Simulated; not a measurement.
**CsK2: a trial structure relaxed**

Where does CsK2 go from the start given, TbCd2 type (P6/mmm, No. 191)?

Computed with an electronic-structure code (DFT PBE, scalar-relativistic, plane waves, PAW, unless a step's input says otherwise).

## Step 1: Starting point

It takes space group P6/mmm (No. 191, hexagonal). The conventional cell has a = 5.651 Å, b = 5.651 Å, c = 3.975 Å, α = 90.00°, β = 90.00°, γ = 120.00°. K (site symmetry -6m2) is surrounded by 3 K at 3.26 Å. Cs (site symmetry 6/mmm) is surrounded by 12 K at 3.82 Å and 2 Cs at 3.97 Å.

Coordinates:

```xyz
3
Lattice="5.6510 0.0000 0.0000 -2.8255 4.8939 0.0000 0.0000 0.0000 3.9747" Properties=species:S:1:pos:R:3 pbc="T T T"
K     0.0000    3.2626    1.9873
K     2.8255    1.6313    1.9873
Cs    0.0000    0.0000    0.0000
```

## Step 2: A first look at the start

input.yaml

```yaml
crystal:
  lattice:
    - [5.6509644396, 0.0, 0.0]
    - [-2.8254822198, 4.8938787606, 0.0]
    - [0.0, 0.0, 3.9746860842]
  atoms:
    - { symbol: K, position: [0.3333333333, 0.6666666667, 0.5] }
    - { symbol: K, position: [0.6666666667, 0.3333333333, 0.5] }
    - { symbol: Cs, position: [0.0, 0.0, 0.0] }
basis:
  ecutwfc: 420
kpoints:
  mp_grid: { grid: [6, 6, 4] }
hamiltonian:
  xc: pbe
scf:
  occupations: { method: gaussian, width: 0.1 }
  lower_state_search: "off"
output:
  forces: true
  stress: true
  eigenvalues: true
```

Launch:

```console
dft run input.yaml --threads 1 --pin off --max-ram 2560MiB --backend cpu --events-out ev --progress --plain --runs-dir out
```

The log of the run, cut to the lines that bear on the results:

```text
Warning: RAYON_NUM_THREADS=1 ignored (pool sized by the plan → 1); use --threads N
[...]
Pseudopotentials: kind: paw
Pseudopotential: K, paw, valence charge 9, recommended cutoff 420 eV (normal), K.paw
Pseudopotential: Cs, paw, valence charge 9, recommended cutoff 420 eV (normal), Cs.paw
Functional definition: PBE
[...]
Crystal: 3 atoms, lattice volume = 109.920 Å³
Basis set: ecut = 420 eV, 2149 PW (Γ), exchange–correlation on 80×80×54 points (8 copies of the dense FFT grid, shifted against one another)
Bands: 18, of which v1, the nominal top of the filled ones, is band 14 counted from 1 (13 counted from 0)
Symmetry: 24 space group operations
Space group: P6/mmm (ITA 191), of the structure as read, at distance tolerance 4.8e-5 Å
k-points: 21 of 144
[...]
SCF iter   1: F=—  HF=-8743.526905 eV  |F-HF|=—  |Δ(HF+E_count)|=         —  Δρ=1.87e-3  dr2=8.75e-3  ethr=1.77e-3  ⟨swp⟩=5.8  Hψ=1939  notcnv=0
[...]
SCF iter   8: F=-8743.524899 eV  HF=-8743.524899 eV  |F-HF|=2.27e-9  |Δ(HF+E_count)|=   3.60e-8  Δρ=1.84e-6  dr2=6.16e-9  ethr=3.70e-10  ⟨swp⟩=5.4  Hψ=1654  notcnv=0
[...]
SCF converged after 8 iterations
Free energy (F): -8743.524899 eV
[...]
E sigma→0 (E₀):  -8743.513360 eV
Entropy (-TS):   -0.023077 eV (-7.692 meV/atom)
Fermi energy:    7.641108 eV
[...]
--- Forces (eV/Å), atoms counted from 1 ---
  atom   1  K      0.00000000     0.00000000     0.00000000
  atom   2  K      0.00000000     0.00000000     0.00000000
  atom   3  Cs     0.00000000    -0.00000000     0.00000000
[...]
--- Stress (GPa, compression-positive) ---
       11.418547       0.000000      -0.000000
       -0.000000      11.418547      -0.000000
       -0.000000      -0.000000       7.932478
  P = ⅓ Tr σ = 10.2565 GPa (102.565 kbar)
--- Band table (eV; the first three rows and the last of 21) ---
  k-point 0: bands = ["-24.7707", "-24.6081", "-15.9811", "-8.5899", "-8.5899", "-8.1439", "-8.0356", "-8.0356", "-7.9708", "-2.9142", "-2.9142", "-2.3572", "4.8797", "7.6241", "8.7218", "8.7218", "10.1027", "10.4518"]
[...]
```

Wall time 2.5 s (1 thread of Arm Neoverse V2, shared host); peak memory 0.35 GiB.

Read-out: pressure 10.3 GPa, largest force 0.00 eV/Å, gap on this mesh none (metal). With stress or forces this large, a rough relaxation on a coarse mesh goes ahead of the careful one.

## Step 3: Coarse relaxation

input.yaml, as its differences from that of step 2:

```diff
@@ -22 +22,6 @@
   eigenvalues: true
+relax:
+  adjacent_minimum: "off"
+  f_tol: 0.04
+  max_steps: 70
+  cell: { stress_tol: 0.4 }
```

Launch:

```console
dft run input.yaml --threads 1 --pin off --max-ram 2560MiB --backend cpu --events-out ev --progress --plain --runs-dir out
```

The log of the run:

```text
Warning: RAYON_NUM_THREADS=1 ignored (pool sized by the plan → 1); use --threads N
Engine: dft, aarch64-unknown-linux-gnu
[... 4 set-up lines as earlier in the session ...]
  parameter kappa = 0.804
  parameter beta = 0.06672455060314922
  exchange = pbe_x(kappa = kappa, mu = beta*pi^2/3)
  correlation = pbe_c(beta = beta)
Crystal: 3 atoms, lattice volume = 109.920 Å³
Basis set: ecut = 420 eV, 2149 PW (Γ), exchange–correlation on 80×80×54 points (8 copies of the dense FFT grid, shifted against one another)
Bands: 18, of which v1, the nominal top of the filled ones, is band 14 counted from 1 (13 counted from 0)
[... 2 set-up lines as earlier in the session ...]
k-points: 21 of 144
Non-local potential: K, projectors of the file, l = 0: 3, l = 1: 2, l = 2: 2
Non-local potential: Cs, projectors of the file, l = 0: 3, l = 1: 2, l = 2: 2, l = 3: 2
PAW form: soft (Blöchl's): semilocal exchange-correlation on the pseudo side does not see the compensation charge
PAW one-centre angular grid: K, 110 points (default); XC on 64 Gauss nodes
PAW one-centre angular grid: Cs, 194 points (default); XC on 64 Gauss nodes
Initial density: superposition of atomic densities (neutral atoms: chi_scale 0, normalization atom), corrected by the library's trained network
Initial wavefunctions: pseudopotential atomic-orbital guess
Functional: x = pbe(κ = 0.804, μ = 0.2195149727645171), c = pbe(β = 0.06672455060314922)
SCF iter   1: F=—  HF=-8743.526905 eV  |F-HF|=—  |Δ(HF+E_count)|=         —  Δρ=1.87e-3  dr2=8.75e-3  ethr=1.77e-3  ⟨swp⟩=5.8  Hψ=1939  notcnv=0
preconditioner: auto → Kerker (q_TF=auto, 2.159 Å⁻¹)  [metal: Δε(μ)=0.023 eV  Ē_g=2.000 eV  σ=0.100 eV  W_gap=0.13  n_scr=20 (ndim 8)  ℏωp=6.1 eV  f_vac=0.000  D(μ)=4.57/eV (n_scr^D=44)]
SCF iter   2: F=—  HF=-8743.525721 eV  |F-HF|=—  |Δ(HF+E_count)|=   1.18e-3  Δρ=1.38e-3  dr2=6.16e-3  ethr=3.24e-5  ⟨swp⟩=2.1  Hψ=725  notcnv=0
SCF iter   3: F=—  HF=-8743.525048 eV  |F-HF|=—  |Δ(HF+E_count)|=   6.73e-4  Δρ=5.62e-4  dr2=7.23e-4  ethr=2.28e-5  ⟨swp⟩=2.0  Hψ=458  notcnv=0
SCF iter   4: F=—  HF=-8743.524899 eV  |F-HF|=—  |Δ(HF+E_count)|=   1.49e-4  Δρ=3.29e-4  dr2=1.43e-4  ethr=2.68e-6  ⟨swp⟩=2.0  Hψ=509  notcnv=0
SCF iter   5: F=—  HF=-8743.524877 eV  |F-HF|=—  |Δ(HF+E_count)|=   2.14e-5  Δρ=5.51e-5  dr2=7.37e-6  ethr=5.30e-7  ⟨swp⟩=2.0  Hψ=623  notcnv=0
SCF iter   6: F=—  HF=-8743.524899 eV  |F-HF|=—  |Δ(HF+E_count)|=   2.19e-5  Δρ=2.09e-5  dr2=6.94e-7  ethr=2.73e-8  ⟨swp⟩=2.5  Hψ=558  notcnv=0
SCF iter   7: F=—  HF=-8743.524899 eV  |F-HF|=—  |Δ(HF+E_count)|=   1.23e-7  Δρ=8.50e-6  dr2=1.27e-7  ethr=2.57e-9  ⟨swp⟩=2.5  Hψ=590  notcnv=0
SCF iter   8: F=-8743.524899 eV  HF=-8743.524899 eV  |F-HF|=2.26e-9  |Δ(HF+E_count)|=   3.60e-8  Δρ=1.84e-6  dr2=6.15e-9  ethr=3.70e-10  ⟨swp⟩=5.4  Hψ=1654  notcnv=0
SCF 1 converged in 8 iterations: F = -8743.524899 eV  dr2 = 6.15e-9
relax step   1: F+E_penalty+E_count = -8743.52489900 eV  Δ(F+E_penalty+E_count) = +0.000e0 eV  max|allowed force component| = 9.252e-18 eV/Å  Δτ_max = 0.0000 Å  P = +10.257 GPa  Ω = 109.920 Å³  (8 SCF iters, dr2 threshold 1.00e-7 eV, accepted)
Crystal: 3 atoms, lattice volume = 125.011 Å³
Basis set: ecut = 420 eV, 2401 PW (Γ), exchange–correlation on 80×80×54 points (8 copies of the dense FFT grid, shifted against one another)
Initial density: handed on by an earlier stage of this run
Initial wavefunctions: those handed on with the density
iter 1 solved again at ethr=6.15e-5 eV; its pass at ethr=3.10e-3 eV (dr2=1.66e-2 eV) is discarded
SCF iter   1: F=—  HF=-8744.373264 eV  |F-HF|=—  |Δ(HF+E_count)|=         —  Δρ=2.51e-3  dr2=1.68e-2  ethr=6.15e-5  ⟨swp⟩=1.9  Hψ=2472  notcnv=0
preconditioner: auto → Kerker (q_TF=auto, 2.113 Å⁻¹)  [metal: Δε(μ)=0.011 eV  Ē_g=2.009 eV  σ=0.100 eV  W_gap=0.06  n_scr=20 (ndim 8)  ℏωp=5.8 eV  f_vac=0.000  D(μ)=4.32/eV (n_scr^D=32)]
SCF iter   2: F=—  HF=-8744.370253 eV  |F-HF|=—  |Δ(HF+E_count)|=   3.01e-3  Δρ=1.66e-3  dr2=7.99e-3  ethr=6.15e-5  ⟨swp⟩=1.0  Hψ=378  notcnv=0
SCF iter   3: F=—  HF=-8744.368451 eV  |F-HF|=—  |Δ(HF+E_count)|=   1.80e-3  Δρ=4.27e-4  dr2=4.61e-4  ethr=2.96e-5  ⟨swp⟩=2.4  Hψ=625  notcnv=0
SCF iter   4: F=—  HF=-8744.368452 eV  |F-HF|=—  |Δ(HF+E_count)|=   1.17e-6  Δρ=9.95e-5  dr2=4.78e-5  ethr=1.71e-6  ⟨swp⟩=2.0  Hψ=484  notcnv=0
SCF iter   5: F=—  HF=-8744.368479 eV  |F-HF|=—  |Δ(HF+E_count)|=   2.72e-5  Δρ=3.39e-5  dr2=4.20e-6  ethr=1.77e-7  ⟨swp⟩=2.2  Hψ=582  notcnv=0
SCF iter   6: F=—  HF=-8744.368478 eV  |F-HF|=—  |Δ(HF+E_count)|=   1.11e-6  Δρ=1.27e-5  dr2=3.30e-7  ethr=1.56e-8  ⟨swp⟩=2.0  Hψ=557  notcnv=0
SCF iter   7: F=-8744.368478 eV  HF=-8744.368478 eV  |F-HF|=9.20e-10  |Δ(HF+E_count)|=   8.68e-8  Δρ=3.30e-6  dr2=2.76e-8  ethr=1.11e-9  ⟨swp⟩=5.9  Hψ=1803  notcnv=0
SCF 2 converged in 7 iterations: F = -8744.368478 eV  dr2 = 2.76e-8
relax step   2: F+E_penalty+E_count = -8744.36847822 eV  Δ(F+E_penalty+E_count) = -8.436e-1 eV  max|allowed force component| = 2.833e-17 eV/Å  Δτ_max = 0.0000 Å  P = +7.313 GPa  Ω = 125.011 Å³  energy of the carried Pulay correction = -2.746e-4 eV  (7 SCF iters, dr2 threshold 3.00e-7 eV, accepted)
Crystal: 3 atoms, lattice volume = 141.035 Å³
Basis set: ecut = 420 eV, 2757 PW (Γ), exchange–correlation on 80×80×54 points (8 copies of the dense FFT grid, shifted against one another)
iter 1 solved again at ethr=3.41e-5 eV; its pass at ethr=3.10e-3 eV (dr2=9.21e-3 eV) is discarded
SCF iter   1: F=—  HF=-8745.005608 eV  |F-HF|=—  |Δ(HF+E_count)|=         —  Δρ=1.74e-3  dr2=9.66e-3  ethr=3.41e-5  ⟨swp⟩=2.0  Hψ=2611  notcnv=0
preconditioner: auto → Kerker (q_TF=auto, 2.071 Å⁻¹)  [metal: Δε(μ)=0.018 eV  Ē_g=2.025 eV  σ=0.100 eV  W_gap=0.10  n_scr=26 (ndim 8)  ℏωp=5.4 eV  f_vac=0.000  D(μ)=3.76/eV (n_scr^D=26)]
SCF iter   2: F=—  HF=-8745.003664 eV  |F-HF|=—  |Δ(HF+E_count)|=   1.94e-3  Δρ=1.14e-3  dr2=4.45e-3  ethr=3.41e-5  ⟨swp⟩=1.0  Hψ=378  notcnv=0
SCF iter   3: F=—  HF=-8745.002480 eV  |F-HF|=—  |Δ(HF+E_count)|=   1.18e-3  Δρ=2.92e-4  dr2=2.54e-4  ethr=1.65e-5  ⟨swp⟩=2.6  Hψ=647  notcnv=0
SCF iter   4: F=—  HF=-8745.002487 eV  |F-HF|=—  |Δ(HF+E_count)|=   7.76e-6  Δρ=7.73e-5  dr2=2.93e-5  ethr=9.41e-7  ⟨swp⟩=2.3  Hψ=531  notcnv=0
SCF iter   5: F=—  HF=-8745.002482 eV  |F-HF|=—  |Δ(HF+E_count)|=   5.95e-6  Δρ=2.39e-5  dr2=2.86e-6  ethr=1.09e-7  ⟨swp⟩=2.0  Hψ=464  notcnv=0
SCF iter   6: F=-8745.002481 eV  HF=-8745.002481 eV  |F-HF|=2.77e-8  |Δ(HF+E_count)|=   7.40e-7  Δρ=8.63e-6  dr2=1.81e-7  ethr=1.11e-9  ⟨swp⟩=4.7  Hψ=2076  notcnv=0
SCF 3 converged in 6 iterations: F = -8745.002481 eV  dr2 = 1.81e-7
relax step   3: F+E_penalty+E_count = -8745.00248081 eV  Δ(F+E_penalty+E_count) = -6.340e-1 eV  max|allowed force component| = 3.855e-17 eV/Å  Δτ_max = 0.0000 Å  P = +5.088 GPa  Ω = 141.035 Å³  energy of the carried Pulay correction = -5.303e-4 eV  (6 SCF iters, dr2 threshold 3.00e-7 eV, accepted)
[... from here on, the SCF cycles and remarks between the steps are left out ...]
relax step   4: F+E_penalty+E_count = -8745.47299255 eV  Δ(F+E_penalty+E_count) = -4.705e-1 eV  max|allowed force component| = 2.313e-18 eV/Å  Δτ_max = 0.0000 Å  P = +3.352 GPa  Ω = 158.648 Å³  energy of the carried Pulay correction = -7.768e-4 eV  (6 SCF iters, dr2 threshold 3.00e-7 eV, accepted)
relax step   5: F+E_penalty+E_count = -8745.79838511 eV  Δ(F+E_penalty+E_count) = -3.254e-1 eV  max|allowed force component| = 2.776e-17 eV/Å  Δτ_max = 0.0000 Å  P = +1.951 GPa  Ω = 178.305 Å³  energy of the carried Pulay correction = -1.017e-3 eV  (6 SCF iters, dr2 threshold 3.00e-7 eV, accepted)
relax step   6: F+E_penalty+E_count = -8745.98144717 eV  Δ(F+E_penalty+E_count) = -1.831e-1 eV  max|allowed force component| = 1.542e-18 eV/Å  Δτ_max = 0.0000 Å  P = +0.761 GPa  Ω = 200.188 Å³  energy of the carried Pulay correction = -1.251e-3 eV  (6 SCF iters, dr2 threshold 3.00e-7 eV, accepted)
relax step   7: F+E_penalty+E_count = -8746.01939159 eV  Δ(F+E_penalty+E_count) = -3.794e-2 eV  max|allowed force component| = 1.927e-18 eV/Å  Δτ_max = 0.0000 Å  P = -0.037 GPa  Ω = 217.322 Å³  energy of the carried Pulay correction = -1.413e-3 eV  (6 SCF iters, dr2 threshold 3.00e-7 eV, accepted)
relax step   8: F+E_penalty+E_count = -8746.16583416 eV  Δ(F+E_penalty+E_count) = -1.464e-1 eV  max|allowed force component| = 4.626e-18 eV/Å  Δτ_max = 0.0000 Å  P = +0.795 GPa  Ω = 217.322 Å³  stress off target by 8.78e-1 GPa  SCF on the basis re-selected at this cell (its energy is not comparable with the rows above)  (7 SCF iters)
relax step   9: F+E_penalty+E_count = -8746.23562578 eV  Δ(F+E_penalty+E_count) = -6.979e-2 eV  max|allowed force component| = 4.144e-18 eV/Å  Δτ_max = 0.0000 Å  P = +0.409 GPa  Ω = 236.336 Å³  energy of the carried Pulay correction = -1.093e-4 eV  (6 SCF iters, dr2 threshold 3.00e-7 eV, accepted)
relax step  10: F+E_penalty+E_count = -8746.27085963 eV  Δ(F+E_penalty+E_count) = -3.523e-2 eV  max|allowed force component| = 4.072e-18 eV/Å  Δτ_max = 0.0000 Å  P = +0.046 GPa  Ω = 262.125 Å³  energy of the carried Pulay correction = -2.945e-4 eV  (6 SCF iters, dr2 threshold 3.00e-7 eV, accepted)
Basis set: ecut = 420 eV, 5123 PW (Γ), exchange–correlation on 108×108×72 points (8 copies of the dense FFT grid, shifted against one another)
iter 1 solved again at ethr=1.12e-8 eV; its pass at ethr=3.10e-3 eV (dr2=3.03e-6 eV) is discarded
SCF iter   1: F=—  HF=-8746.271220 eV  |F-HF|=—  |Δ(HF+E_count)|=         —  Δρ=2.52e-5  dr2=1.99e-7  ethr=1.12e-8  ⟨swp⟩=4.8  Hψ=3572  notcnv=0
preconditioner: auto → Kerker (q_TF=auto, 1.868 Å⁻¹)  [metal: Δε(μ)=0.019 eV  Ē_g=1.849 eV  σ=0.100 eV  W_gap=0.10  n_scr=26 (ndim 8)  ℏωp=4.0 eV  f_vac=0.000  D(μ)=3.91/eV (n_scr^D=26)]
SCF iter   2: F=—  HF=-8746.271228 eV  |F-HF|=—  |Δ(HF+E_count)|=   7.54e-6  Δρ=1.31e-5  dr2=6.87e-8  ethr=7.36e-10  ⟨swp⟩=2.0  Hψ=480  notcnv=0
SCF iter   3: F=—  HF=-8746.271230 eV  |F-HF|=—  |Δ(HF+E_count)|=   2.10e-6  Δρ=7.56e-7  dr2=5.17e-9  ethr=2.55e-10  ⟨swp⟩=2.0  Hψ=623  notcnv=0
SCF iter   4: F=-8746.271230 eV  HF=-8746.271230 eV  |F-HF|=1.00e-10  |Δ(HF+E_count)|=   1.62e-9  Δρ=3.37e-7  dr2=6.83e-10  ethr=7.11e-12  ⟨swp⟩=5.4  Hψ=1487  notcnv=0
SCF 11 converged in 4 iterations: F = -8746.271230 eV  dr2 = 6.83e-10
relax step  11: F+E_penalty+E_count = -8746.27122983 eV  Δ(F+E_penalty+E_count) = -3.702e-4 eV  max|allowed force component| = 3.445e-18 eV/Å  Δτ_max = 0.0000 Å  P = +0.049 GPa  Ω = 262.125 Å³  stress off target by 7.00e-2 GPa  SCF on the basis re-selected at this cell (its energy is not comparable with the rows above)  (4 SCF iters)
basis re-selected at this cell: Δ(F+E_penalty+E_count) = -3.702e-4 eV, ΔP = +0.003 GPa vs the last step (what re-selecting the basis moved, of the pressure what is left beyond the Pulay correction that the steps carried, after the strain that the cell walked since its last selection, with what the two solves' SCF thresholds leave and, on support functions, any second-order correction that the steps lacked; it is no measure of the basis error at this ecutwfc). The dense FFT grid was sized anew with the basis: this SCF ran on 54×54×36 points, the steps before it on 50×50×36, so part of this shift can come from that change (see relax.cell in the input reference). This SCF's stress stands 7.00e-2 GPa from its target on what of the cell is left free (relax.cell.stress_tol is 4.00e-1 GPa) and its largest allowed force component is 3.45e-18 eV/Å (relax.f_tol is 4.00e-2 eV/Å): within both
SCF converged after 4 iterations
Free energy (F): -8746.271230 eV
Harris-Foulkes:  -8746.271230 eV  (|F-HF|=1.00e-10)
Internal energy: -8746.251692 eV  (E = F + TS)
E sigma→0 (E₀):  -8746.261461 eV
Entropy (-TS):   -0.019538 eV (-6.513 meV/atom)
Fermi energy:    1.910499 eV
--- Per-component energies (eV) ---
  E_band       = -377.031965
  E_kinetic    = 645.121511
  E_local      = -1934.547976  (includes V_loc(G=0)·N_el)
  E_nonlocal   = 56.239276
  E_hartree    = 692.711963
  E_xc         = -440.396533
  E_vxc        = -450.632942  (∫ρ·V_xc dr)
  E_paw        = -6630.470505  (= ΣΔE_a)
  E_vpaw       = -78.636395  (= ΣTr[D̂ρ^β])
  E_aug_tail   = -0.000008  (compensation charges beyond the density's cutoff)
  E_ewald      = -1134.909419
  E_smearing   = -0.019538  (= −TS)
  E_closure    = -0.000000  (closes the sum)
  Σ components = -8746.271230   (vs F -8746.271230, Δ=0.00e0)
--- Forces (eV/Å), atoms counted from 1 ---
  atom   1  K      0.00000000     0.00000000     0.00000000
  atom   2  K     -0.00000000    -0.00000000    -0.00000000
  atom   3  Cs     0.00000000     0.00000000     0.00000000
  max |Σ_I F_I| component: 7.23e-20 eV/Å
--- Stress (GPa, compression-positive) ---
        0.070008       0.000000      -0.000000
       -0.000000       0.070008      -0.000000
       -0.000000      -0.000000       0.006527
  P = ⅓ Tr σ = 0.0488 GPa (0.488 kbar)
--- Band table (eV; the first three rows and the last of 21) ---
  k-point 0: bands = ["-30.2626", "-30.2586", "-21.7381", "-13.7661", "-13.7661", "-13.7355", "-13.7268", "-13.7252", "-13.7252", "-8.5520", "-8.5520", "-8.4967", "-0.0021", "2.8244", "2.8244", "3.0149", "3.4885", "3.4885"]
  k-point 1: bands = ["-30.2624", "-30.2584", "-21.7354", "-13.7653", "-13.7653", "-13.7429", "-13.7336", "-13.7246", "-13.7246", "-8.5678", "-8.5442", "-8.5442", "0.4346", "2.9998", "3.0341", "3.0341", "3.2962", "3.2962"]
  k-point 2: bands = ["-30.2622", "-30.2582", "-21.7328", "-13.7646", "-13.7646", "-13.7503", "-13.7403", "-13.7240", "-13.7240", "-8.6368", "-8.5364", "-8.5364", "1.5464", "1.6646", "3.1083", "3.1083", "3.3887", "3.3887"]
  k-point 20: bands = ["-30.2602", "-30.2602", "-21.7328", "-13.7694", "-13.7453", "-13.7453", "-13.7444", "-13.7444", "-13.7193", "-8.6359", "-8.5377", "-8.5377", "2.1985", "2.1985", "2.7033", "2.7033", "2.7628", "2.9805"]
--- Relaxed structure (9 steps of the walk, 9 accepted, 2 SCFs on fresh bases) ---
  F+E_penalty+E_count = -8746.27122983 eV   max|allowed force component| = 3.445e-18 eV/Å   (the final SCF, on the basis selected at the relaxed cell)
  cell:  # Å, volume = 262.1245 Å³
    - [7.7040879834940625, 1.8304751187295748e-34, -6.75835589113624e-17]
    - [-3.8520439917470313, 6.6719359066962864, 3.37917794556812e-17]
    - [-4.7535855869597594e-17, -4.261402084290601e-34, 5.09958203793893]
  atoms:
    - { symbol: K, position: [0.3333333333333333, 0.6666666666666666, 0.5] }
    - { symbol: K, position: [0.6666666666666666, 0.3333333333333333, 0.5] }
    - { symbol: Cs, position: [-3.632201895821485e-34, -7.6999643099656e-35, 5.0473848321713785e-37] }
```

Run time: 36 s. Hardware: 1 thread of Arm Neoverse V2, shared host; peak memory 0.47 GiB.

The steps of the relaxation:

```
step  E - E(step 1) (eV/cell)  largest force component (eV/Å)  pressure (GPa)  volume (Å³)
   1                   0.0000                          0.0000           10.26       109.92
   2                  -0.8436                          0.0000            7.31       125.01
   3                  -1.4776                          0.0000            5.09       141.04
   4                  -1.9481                          0.0000            3.35       158.65
   5                  -2.2735                          0.0000            1.95       178.31
   6                  -2.4565                          0.0000            0.76       200.19
   7                  -2.4945                          0.0000           -0.04       217.32
   8                  -2.6409                          0.0000            0.79       217.32
   9                  -2.7107                          0.0000            0.41       236.34
  10                  -2.7460                          0.0000            0.05       262.12
  11                  -2.7463                          0.0000            0.05       262.12
```

Step 1 is the start. Steps 8, 11 each repeat the geometry before them on a plane-wave basis chosen anew, so the energy can jump there without any move.

|  | before | after | change |
| --- | --- | --- | --- |
| a (Å) | 5.651 | 7.704 | +36.3 % |
| b (Å) | 5.651 | 7.704 | +36.3 % |
| c (Å) | 3.975 | 5.100 | +28.3 % |
| volume (Å³/atom) | 36.64 | 87.37 | +138.5 % |
| shortest distance (Å) | 3.263 | 4.448 | +36.3 % |
| space group (0.01 Å) | P6/mmm | P6/mmm | same |

Forces and stress were held to the start's 24 operations: a distortion of lower symmetry was not tested.

(Continued in part 2 of 2.)
